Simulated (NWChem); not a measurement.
```tsv
	SMILES	formula	geometry optimised at
A	BrC(Br)F	CHBr2F	PBE-D3(BJ)/def2-SVP
B	F[SiH](F)F	SiHF3	PBE0/def2-SVP
C	Cl[Si](O)(O)Cl	SiH2O2Cl2	PBE0/def2-SVP
D	CCB(Cl)Cl	C2H5BCl2	PBE0/def2-SVP
```

**Question.** Rank by dipole moment, lowest first, as NWChem gives it at TPSS/STO-3G. Flexible species stand in one conformer each, which need not be the lowest.

**Answer.** B (0.50 D), A (1.33 D), D (1.75 D), C (3.56 D)
